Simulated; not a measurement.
# C₂H₃ClGe, SMILES Cl[C]1=[CH][GeH2]1: vertical energies of changing the electron count

Run with an electronic-structure code, Python API.

`run_ip.py`:
```python
"""Removing and adding an electron on C2H3ClGe at fixed geometry."""

import dft as az

BASIS = "def2-SVPD"
FUNCTIONAL = "hf"


def total_energy(molecule, charge=0, unpaired=0):
    calc = (
        molecule.calculation()
        .basis(gaussian=BASIS)
        .functional(FUNCTIONAL)
    )
    if charge:
        calc = calc.charge(charge)
    if unpaired:
        calc = calc.spin("collinear", total=unpaired)
    report = calc.run().report
    if report["published_state_doubts"]:
        print("  doubts:", report["published_state_doubts"])
    return report["free_energy_ev"]

GEOMETRY = """
Cl   -1.49420   -2.15340    0.87860
C    -0.47730   -0.82680    0.33610
C     0.86690   -0.36770    0.15080
Ge   -0.26520    0.85270   -0.37260
H     1.95680   -0.60000    0.25810
H    -0.29560    2.05670    0.61100
H    -1.39420   -2.15340    0.87860
"""


def main() -> None:
    geometry = az.Crystal.molecule()
    for line in GEOMETRY.strip().splitlines():
        symbol, *xyz = line.split()
        geometry = geometry.atom(symbol, [float(v) for v in xyz])

    # total-energy differences at one geometry
    parent = total_energy(geometry, 0, 0)
    cation = total_energy(geometry, 1, 1)
    print(f"E(N)   = {parent:.5f} eV")
    print(f"E(N-1) = {cation:.5f} eV  (1 unpaired)")
    print(f"vertical ionisation energy {cation - parent:.3f} eV")
    anion = total_energy(geometry, -1, 1)
    print(f"E(N+1) = {anion:.5f} eV  (1 unpaired)")
    print(f"vertical electron affinity {parent - anion:.3f} eV" + ("" if anion < parent else " (unbound in this basis)"))
    print(f"fundamental gap IP - EA = {cation + anion - 2 * parent:.3f} eV")


if __name__ == "__main__":
    main()
```

`python run_ip.py` gives:
```text
E(N)   = -69683.32079 eV
E(N-1) = -69678.62570 eV  (1 unpaired)
vertical ionisation energy 4.695 eV
E(N+1) = -69683.69801 eV  (1 unpaired)
vertical electron affinity 0.377 eV
fundamental gap IP - EA = 4.318 eV
```

What to keep in mind:
- The input holds a mistake (two atoms almost overlap), so what it prints is no property of C2H3ClGe.
- The geometry is a force-field or estimated start, not a minimum of this method, and the basis set is short of its limit. All parts are taken at fixed geometry, without zero-point energy. At an unrelaxed start these energies can be a whole eV from those at the minimum, and a small affinity can change sign.
- The expectation value of S² is noticeably off S(S+1) in at least one run, so that state is spin-contaminated.
- Hartree-Fock leaves correlation out, so bond, atomisation and ionisation energies come out well too low.
- Hardware and time: 54 s on 1 thread of Arm Neoverse V1, on a shared host, peak memory 0.55 GiB.
